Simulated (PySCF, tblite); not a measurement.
# C₅H₁₂SSeSi: geometry, infrared bands and NMR shifts

Wanted: the infrared bands and NMR shifts of C₅H₁₂SSeSi (`C=C(CC)[Se]CS[SiH3]`), by calculation.

The runs use tblite 0.8.0 and PySCF 2.14.0, with density-fitted response routines of our own; the level of theory stands in each step. All values are computed, except where a source is named. Atoms count from 0, in the outputs and in this text.

### Step 1. The molecule as given

20 atoms, charge 0, multiplicity 1; geometry from: force field or distance geometry start.

Bonds of the start (Å): C0–C1 1.36, C1–C2 1.46, C2–C3 1.50, C1–Se4 1.93, Se4–C5 1.94, C5–S6 1.83, S6–Si7 2.17, C0–H8 1.11, C0–H9 1.07, C2–H10 1.13, C2–H11 1.12, C3–H12 1.10, C3–H13 1.13, C3–H14 1.12, C5–H15 1.09, C5–H16 1.13, Si7–H17 1.46, Si7–H18 1.46, Si7–H19 1.47.

### Step 2. Geometry optimisation with GFN2-xTB

What the job is given:

```
{"job": {"kind": "relax", "xc": "GFN2-xTB", "basis": "xTB"}, "charge": 0, "multiplicity": 1}
C     -1.814500    -1.676000     0.304500
C     -1.409300    -0.503500    -0.244800
C     -2.224600     0.246900    -1.192100
C     -2.534600     1.614500    -0.656100
Se     0.333200     0.080700     0.336400
C      1.645200    -1.337400     0.174400
S      2.970900    -0.739300    -0.928500
Si     3.955100     0.876200     0.128500
H     -2.816600    -2.034700    -0.007100
H     -1.211200    -2.214100     1.007500
H     -3.179300    -0.338700    -1.372200
H     -1.717400     0.383900    -2.176600
H     -2.303600     2.441300    -1.348500
H     -1.875000     1.760400     0.247100
H     -3.597300     1.637800    -0.302200
H      1.201700    -2.272900    -0.154600
H      2.114300    -1.509000     1.184900
H      5.196900     0.299600     0.647300
H      4.219200     2.015500    -0.746300
H      3.041700     1.279400     1.211500
```

On the command line:

```console
OMP_NUM_THREADS=1 python probes_run.py task.json out
```

One launch serves the whole session: the jobs run in the order shown.

The program printed:

```text
step      E/eV     max force
  0    -678.50342    3.250
  1    -678.71021    2.319
  2    -678.78028    0.684
  3    -678.82237    0.479
  4    -678.87841    0.418
  5    -678.90077    0.369
  6    -678.92676    0.330
  7    -678.94364    0.344
  8    -678.96009    0.322
  9    -678.97281    0.264
 10    -678.98538    0.324
 11    -678.99656    0.335
 12    -679.00570    0.264
 13    -679.01234    0.250
 14    -679.01742    0.163
 15    -679.02157    0.165
 16    -679.02566    0.162
 17    -679.03002    0.194
 18    -679.03413    0.139
 19    -679.03783    0.132
 20    -679.04166    0.156
 21    -679.04615    0.241
 22    -679.05121    0.228
 23    -679.05586    0.148
 24    -679.05998    0.192
 25    -679.06469    0.179
 26    -679.07063    0.248
 27    -679.07771    0.228
 28    -679.08497    0.210
 29    -679.09146    0.252
 30    -679.09681    0.190
 31    -679.10119    0.151
 32    -679.10450    0.113
 33    -679.10717    0.159
 34    -679.11006    0.183
 35    -679.11328    0.148
 36    -679.11585    0.182
 37    -679.11831    0.140
 38    -679.12032    0.123
 39    -679.12372    0.131
 40    -679.12629    0.148
 41    -679.12995    0.154
 42    -679.13266    0.120
 43    -679.13543    0.128
 44    -679.13866    0.142
 45    -679.14202    0.160
 46    -679.14517    0.148
 47    -679.14772    0.109
 48    -679.15041    0.130
 49    -679.15202    0.131
 50    -679.15508    0.101
 51    -679.15701    0.102
 52    -679.15879    0.107
 53    -679.16023    0.089
 54    -679.16156    0.071
 55    -679.16247    0.061
 56    -679.16309    0.073
 57    -679.16354    0.050
 58    -679.16406    0.043
 59    -679.16450    0.045
 60    -679.16487    0.042
 61    -679.16512    0.032
 62    -679.16537    0.037
 63    -679.16570    0.037
 64    -679.16611    0.046
 65    -679.16656    0.050
 66    -679.16704    0.048
 67    -679.16759    0.051
 68    -679.16827    0.064
 69    -679.16901    0.069
 70    -679.16969    0.049
 71    -679.17023    0.046
 72    -679.17071    0.045
 73    -679.17127    0.066
 74    -679.17189    0.071
 75    -679.17247    0.049
 76    -679.17303    0.053
 77    -679.17370    0.071
 78    -679.17473    0.084
 79    -679.17633    0.098
 80    -679.17848    0.108
 81    -679.18054    0.098
 82    -679.18208    0.090
 83    -679.18352    0.097
 84    -679.18494    0.116
 85    -679.18591    0.140
 86    -679.18799    0.089
 87    -679.18961    0.064
 88    -679.19112    0.099
 89    -679.19292    0.118
 90    -679.19514    0.123
 91    -679.19804    0.109
 92    -679.19991    0.081
 93    -679.20088    0.069
 94    -679.20180    0.066
 95    -679.20269    0.102
 96    -679.20360    0.072
 97    -679.20412    0.049
 98    -679.20442    0.042
 99    -679.20462    0.043
100    -679.20495    0.041
101    -679.20519    0.044
102    -679.20549    0.047
103    -679.20580    0.041
104    -679.20607    0.033
105    -679.20634    0.033
106    -679.20672    0.044
107    -679.20732    0.070
108    -679.20805    0.071
109    -679.20874    0.073
110    -679.20934    0.052
111    -679.20998    0.064
112    -679.21087    0.089
113    -679.21179    0.076
114    -679.21259    0.072
115    -679.21344    0.065
116    -679.21452    0.094
117    -679.21603    0.126
118    -679.21789    0.110
119    -679.21986    0.082
120    -679.22102    0.125
121    -679.22252    0.077
122    -679.22404    0.086
123    -679.22584    0.098
124    -679.22689    0.084
125    -679.22786    0.081
126    -679.22904    0.084
127    -679.22977    0.073
128    -679.23020    0.087
129    -679.23067    0.047
130    -679.23096    0.032
131    -679.23128    0.029
132    -679.23141    0.028
133    -679.23158    0.034
134    -679.23180    0.037
135    -679.23208    0.033
136    -679.23238    0.045
137    -679.23269    0.038
138    -679.23290    0.069
139    -679.23319    0.046
140    -679.23350    0.042
141    -679.23384    0.055
142    -679.23421    0.046
143    -679.23456    0.038
144    -679.23486    0.030
145    -679.23508    0.036
146    -679.23531    0.047
147    -679.23558    0.049
148    -679.23594    0.051
149    -679.23636    0.048
150    -679.23693    0.054
151    -679.23748    0.059
152    -679.23829    0.063
153    -679.23892    0.070
154    -679.23904    0.126
155    -679.24014    0.072
156    -679.24089    0.062
157    -679.24207    0.067
158    -679.24336    0.059
159    -679.24450    0.088
160    -679.24565    0.068
161    -679.24644    0.074
162    -679.24737    0.065
163    -679.24847    0.078
164    -679.24979    0.085
165    -679.25112    0.086
166    -679.25240    0.086
167    -679.25394    0.087
168    -679.25553    0.093
169    -679.25665    0.159
170    -679.25846    0.110
171    -679.26065    0.132
172    -679.26230    0.064
173    -679.26389    0.071
174    -679.26464    0.093
175    -679.26517    0.055
176    -679.26565    0.057
177    -679.26600    0.039
178    -679.26635    0.043
179    -679.26666    0.036
180    -679.26703    0.049
181    -679.26744    0.056
182    -679.26788    0.059
183    -679.26822    0.041
184    -679.26846    0.031
185    -679.26863    0.026
186    -679.26877    0.029
187    -679.26889    0.028
188    -679.26900    0.020
189    -679.26909    0.023
190    -679.26915    0.024
191    -679.26921    0.020
192    -679.26925    0.015
193    -679.26929    0.014
194    -679.26933    0.013
195    -679.26937    0.015
196    -679.26941    0.018
197    -679.26948    0.021
198    -679.26959    0.028
199    -679.26973    0.030
200    -679.26989    0.031
201    -679.27006    0.033
202    -679.27028    0.033
203    -679.27059    0.040
204    -679.27101    0.045
205    -679.27154    0.046
206    -679.27213    0.057
207    -679.27278    0.066
208    -679.27348    0.073
209    -679.27412    0.081
210    -679.27428    0.113
211    -679.27553    0.080
212    -679.27628    0.050
213    -679.27762    0.048
214    -679.27807    0.120
215    -679.27911    0.061
216    -679.27972    0.056
217    -679.28206    0.092
218    -679.28310    0.083
219    -679.28441    0.065
220    -679.28521    0.094
221    -679.28600    0.111
222    -679.28727    0.090
223    -679.28939    0.144
224    -679.29082    0.151
225    -679.29303    0.118
226    -679.29477    0.149
227    -679.29622    0.077
228    -679.29734    0.062
229    -679.29832    0.065
230    -679.29886    0.088
231    -679.29936    0.056
232    -679.29970    0.045
233    -679.29993    0.057
234    -679.29996    0.064
235    -679.30042    0.042
236    -679.30066    0.035
237    -679.30102    0.031
238    -679.30128    0.048
239    -679.30149    0.031
240    -679.30170    0.034
241    -679.30194    0.026
242    -679.30213    0.030
243    -679.30224    0.024
244    -679.30233    0.023
245    -679.30241    0.023
246    -679.30251    0.028
247    -679.30260    0.026
248    -679.30267    0.021
249    -679.30274    0.020
250    -679.30282    0.023
251    -679.30294    0.025
252    -679.30313    0.032
253    -679.30338    0.039
254    -679.30366    0.044
255    -679.30394    0.036
256    -679.30416    0.044
257    -679.30435    0.044
258    -679.30454    0.031
259    -679.30479    0.035
260    -679.30508    0.037
261    -679.30532    0.038
262    -679.30555    0.043
263    -679.30581    0.043
264    -679.30611    0.036
265    -679.30637    0.040
266    -679.30656    0.029
267    -679.30670    0.030
268    -679.30684    0.024
269    -679.30697    0.027
270    -679.30710    0.027
271    -679.30718    0.021
272    -679.30728    0.018
273    -679.30734    0.018
274    -679.30737    0.009
```

Along the way: (not every step is listed)

```csv
step,energy from step 0 (eV),largest force (eV/Å)
0,0.0000,3.2503
1,-0.2068,2.3188
2,-0.2769,0.6843
3,-0.3189,0.4790
4,-0.3750,0.4182
5,-0.3973,0.3688
6,-0.4233,0.3300
7,-0.4402,0.3445
8,-0.4567,0.3217
34,-0.6066,0.1834
60,-0.6614,0.0420
86,-0.6846,0.0894
112,-0.7074,0.0887
138,-0.7295,0.0685
164,-0.7464,0.0850
190,-0.7657,0.0244
216,-0.7763,0.0560
242,-0.7987,0.0295
268,-0.8034,0.0242
269,-0.8035,0.0266
270,-0.8037,0.0266
271,-0.8038,0.0212
272,-0.8039,0.0184
273,-0.8039,0.0177
274,-0.8039,0.0095
```

Close pairs (by a distance rule), those that changed most:

```csv
bond,before (Å),after (Å),change (Å)
C1–C2,1.458,1.501,+0.043
C2–H10,1.134,1.092,-0.043
C5–H16,1.127,1.091,-0.036
C3–H13,1.128,1.092,-0.036
C0–C1,1.357,1.322,-0.034
C3–H14,1.120,1.088,-0.033
C0–H8,1.109,1.078,-0.031
C2–C3,1.501,1.527,+0.025
```

The final coordinates are the input of the step that follows.

### Step 3. Harmonic vibrations with GFN2-xTB

What the job is given:

```
{"job": {"kind": "ir", "xc": "GFN2-xTB", "basis": "xTB"}, "charge": 0, "multiplicity": 1}
C     -0.914863    -1.508965    -0.826544
C     -0.908146    -0.245141    -0.437652
C     -1.704425     0.850243    -1.084070
C     -2.718917     1.455088    -0.116764
Se     0.158408     0.380217     1.047120
C      1.356203    -1.131799     1.378339
S      2.411658    -1.664458     0.000546
Si     3.259424     0.216977    -0.596171
H     -1.509477    -1.820264    -1.670035
H     -0.330743    -2.278177    -0.352780
H     -2.217067     0.445823    -1.959071
H     -1.020380     1.637254    -1.418256
H     -3.275541     2.254576    -0.599179
H     -2.203234     1.866182     0.753083
H     -3.418666     0.696080     0.225217
H      0.762253    -1.992383     1.684577
H      1.989273    -0.812210     2.207054
H      3.568854     0.938806     0.632374
H      4.430600    -0.202182    -1.343897
H      2.279637     0.925013    -1.410950
```

The program printed:

```text
mode    cm-1     km/mol
  1      16.0      0.50
  2      32.9      1.85
  3      50.5      2.71
  4      80.3      3.17
  5     108.9      1.33
  6     149.0      1.04
  7     183.6      0.44
  8     208.0      2.27
  9     219.8      0.17
 10     240.3      4.34
 11     322.9      0.92
 12     341.7      1.03
 13     495.6     41.64
 14     505.3      3.89
 15     518.4      6.08
 16     536.3     52.28
 17     543.5     18.81
 18     567.5     34.12
 19     669.7      2.09
 20     687.8     29.43
 21     739.4    150.87
 22     758.6     54.61
 23     768.5    363.93
 24     776.1    145.67
 25     821.4      5.82
 26     869.1     29.53
 27     883.2      3.81
 28    1005.9     18.57
 29    1068.5      0.79
 30    1075.1      3.70
 31    1085.0      3.07
 32    1152.1     40.05
 33    1154.1     49.65
 34    1237.7      3.13
 35    1310.1      0.27
 36    1385.2      0.69
 37    1404.5      5.98
 38    1411.1      1.29
 39    1464.0      1.27
 40    1487.2      4.79
 41    1491.6      3.22
 42    1676.3     36.36
 43    2302.2    242.34
 44    2310.1    112.70
 45    2372.9    241.74
 46    2937.8     27.71
 47    2955.5      4.83
 48    2973.3      2.35
 49    2976.0      5.33
 50    2990.0     79.62
 51    3038.6     30.28
 52    3040.4     26.34
 53    3091.8     19.38
 54    3130.7     26.26
```

Which atoms move in the most intense modes:

```csv
cm⁻¹,km/mol,atoms
739,150.9,"H18 51 %, H17 41 %"
759,54.6,"H15 31 %, H16 29 %, C5 26 %"
768,363.9,"H17 33 %, H19 32 %, H18 23 %"
776,145.7,"H19 53 %, H17 21 %, H18 17 %"
2302,242.3,"H17 71 %, H19 25 %"
2310,112.7,"H19 72 %, H17 26 %"
2373,241.7,H18 97 %
2990,79.6,"H13 73 %, H10 20 %"
```

### Step 4. NMR shieldings: PBE0/pcSseg-1

Settings changed since step 3:

```diff
@@ -1,2 +1,2 @@
-{"job": {"kind": "ir", "xc": "GFN2-xTB", "basis": "xTB"}, "charge": 0, "multiplicity": 1}
+{"job": {"kind": "nmr", "xc": "PBE0", "basis": "pcSseg-1"}, "charge": 0, "multiplicity": 1}
 C     -0.914863    -1.508965    -0.826544
```

With the program's defaults for keys left out, this is: GIAO PBE0/pcSseg-1 NMR shielding, non-relativistic, gas phase.

The program printed:

```text
coarse grid: 75624 points
cycle   1  E = -3285.8231507621  dE = -3.461e-01  |g| = 7.681e-01  |ddm| = 4.210e+00
cycle   2  E = -3285.8125605313  dE =  1.059e-02  |g| = 6.099e-01  |ddm| = 9.156e-01
cycle   3  E = -3285.8695339346  dE = -5.697e-02  |g| = 1.680e-01  |ddm| = 6.927e-01
cycle   4  E = -3285.8766154037  dE = -7.081e-03  |g| = 4.910e-02  |ddm| = 2.549e-01
cycle   5  E = -3285.8772626611  dE = -6.473e-04  |g| = 1.459e-02  |ddm| = 6.177e-02
cycle   6  E = -3285.8773142833  dE = -5.162e-05  |g| = 4.229e-03  |ddm| = 1.655e-02
cycle   7  E = -3285.8773186711  dE = -4.388e-06  |g| = 1.332e-03  |ddm| = 4.736e-03
final grid: 157256 points
cycle   8  E = -3285.8773513881  dE =  4.035e-07  |g| = 1.899e-03  |ddm| = 3.499e-03
cycle   9  E = -3285.8773497780  dE =  1.610e-06  |g| = 3.119e-03  |ddm| = 4.401e-03
cycle  10  E = -3285.8773522948  dE = -2.517e-06  |g| = 3.569e-04  |ddm| = 2.849e-03
cycle  11  E = -3285.8773523267  dE = -3.194e-08  |g| = 3.679e-05  |ddm| = 3.116e-04
cycle  12  E = -3285.8773523270  dE = -2.728e-10  |g| = 1.114e-05  |ddm| = 4.338e-05
converged SCF energy = -3285.8773523270

GIAO shielding tensors (ppm)
atom      isotropic    diamagn.    paramagn.     s11        s22        s33       span
  0 C       67.000     253.183    -186.183    -34.810     80.527    155.283    190.094
  1 C       29.981     262.094    -232.113    -75.221     40.236    124.928    200.150
  2 C      149.619     246.043     -96.424    135.633    139.597    173.628     37.995
  3 C      167.620     247.174     -79.554    157.303    162.629    182.929     25.627
  4 Se    1440.524    3001.512   -1560.987   1183.469   1336.876   1801.228    617.760
  5 C      147.367     251.577    -104.210    114.812    158.456    168.832     54.020
  6 S      672.754    1057.941    -385.187    461.170    638.267    918.824    457.654
  7 Si     407.402     879.704    -472.302    366.002    408.721    447.483     81.481
  8 H       25.693      31.349      -5.656     22.509     24.757     29.813      7.303
  9 H       26.541      33.305      -6.764     21.770     25.616     32.235     10.465
 10 H       29.274      30.815      -1.542     24.523     28.519     34.779     10.255
 11 H       29.212      31.000      -1.788     24.640     29.215     33.781      9.141
 12 H       30.517      27.250       3.267     26.105     27.056     38.388     12.283
 13 H       30.445      30.715      -0.270     24.216     33.151     33.968      9.752
 14 H       30.675      28.991       1.684     26.943     28.537     36.544      9.602
 15 H       27.561      31.717      -4.156     20.036     27.292     35.355     15.319
 16 H       27.863      31.502      -3.639     19.923     27.937     35.730     15.807
 17 H       27.268      29.911      -2.643     23.906     25.089     32.808      8.902
 18 H       27.399      28.582      -1.183     23.715     24.628     33.853     10.138
 19 H       26.970      30.214      -3.245     21.834     27.640     31.435      9.601
```

It took 1.8 min on 1 thread of Arm Neoverse N1, shared host; peak memory 1.1 GiB.

The references, computed at this level on geometries of the same kind, shield at (ppm): 1H TMS 31.72, 13C TMS 186.9, 29Si TMS 349.2, 77Se Me2Se 1758, 33S CS2 504. Their shielding less the atom's gives the shift. The references are single molecules in the gas phase. Atoms listed in one row are averaged.

```csv
atoms,environment,σ (ppm),δ (ppm)
C1,fully substituted alkene carbon,30.0,156.9
C0,terminal =CH2 carbon,67.0,119.9
C5,sp3 CH2 bonded to S and Se,147.4,39.6
C2,allylic sp3 CH2,149.6,37.3
C3,methyl carbon,167.6,19.3
H8,hydrogen on a terminal =CH2 carbon,25.69,6.02
H9,hydrogen on a terminal =CH2 carbon,26.54,5.18
"H17, H18, H19",hydrogen on a silicon bonded to S,27.21,4.51
"H15, H16",hydrogen on an sp3 CH2 bonded to S and Se,27.71,4.00
"H10, H11",hydrogen on an allylic sp3 CH2,29.24,2.47
"H12, H13, H14",hydrogen on a methyl carbon,30.55,1.17
Se4,selenium bonded to 2 C,1441,318
S6,"sulfur bonded to C, Si",673,-169
Si7,"silicon bonded to S, 3 H",407.4,-58.2
```

Charges from the same density, by scheme (e):

```csv
atoms,Mulliken,IAO,Hirshfeld,ESP fit
C0,-0.03,-0.34,-0.13,-0.53
C1,-0.41,-0.10,-0.02,0.00
C2,-0.15,-0.25,-0.07,0.22
C3,-0.28,-0.41,-0.12,-0.31
Se4,0.00,0.17,0.09,-0.06
C5,-0.40,-0.47,-0.09,-0.64
S6,-0.25,-0.17,-0.09,-0.21
Si7,0.48,0.54,0.28,0.29
```

Mayer bond orders: C0–C1 1.94, C1–C2 1.01, C2–C3 1.04, C1–Se4 0.99, Se4–C5 1.01, C5–S6 0.99, S6–Si7 0.92.

### Step 5. Summary of results

| quantity | value |
| --- | --- |
| strongest single infrared mode (GFN2-xTB) | 768 cm⁻¹, 364 km/mol |
| zero-point energy (GFN2-xTB) | 93.8 kcal/mol |
| 13C shifts against TMS (PBE0/pcSseg-1) | 156.9, 119.9, 39.6, 37.3, 19.3 ppm |
| 1H shifts against TMS (PBE0/pcSseg-1, means over atoms taken as alike) | 6.02, 5.18, 4.51, 4.00, 2.47, 1.17 ppm |
| 77Se shifts against Me2Se (PBE0/pcSseg-1) | 318 ppm |
| 33S shifts against CS2 (PBE0/pcSseg-1) | -169 ppm |
| 29Si shifts against TMS (PBE0/pcSseg-1) | -58.2 ppm |

The optimisation took 274 steps and gained 0.804 eV; among the close pairs (by a distance rule), C1–C2 changed most, from 1.458 to 1.501 Å. No mode is imaginary among the 54: a minimum at this level. The strongest single mode, at 768 cm⁻¹, is spread over several atoms, H17, H19, H18 among them. Unscaled tight-binding wavenumbers are off by several per cent, some by more. Its intensities can rank the bands wrongly. The most deshielded carbon is C1 (fully substituted alkene carbon), at 156.9 ppm: the olefinic region. At PBE0/pcSseg-1: The largest span, 618 ppm, is at Se4, where the paramagnetic term is -1561 ppm. Spin-orbit coupling is left out, which matters for shieldings and couplings at and beside the heavy atoms.
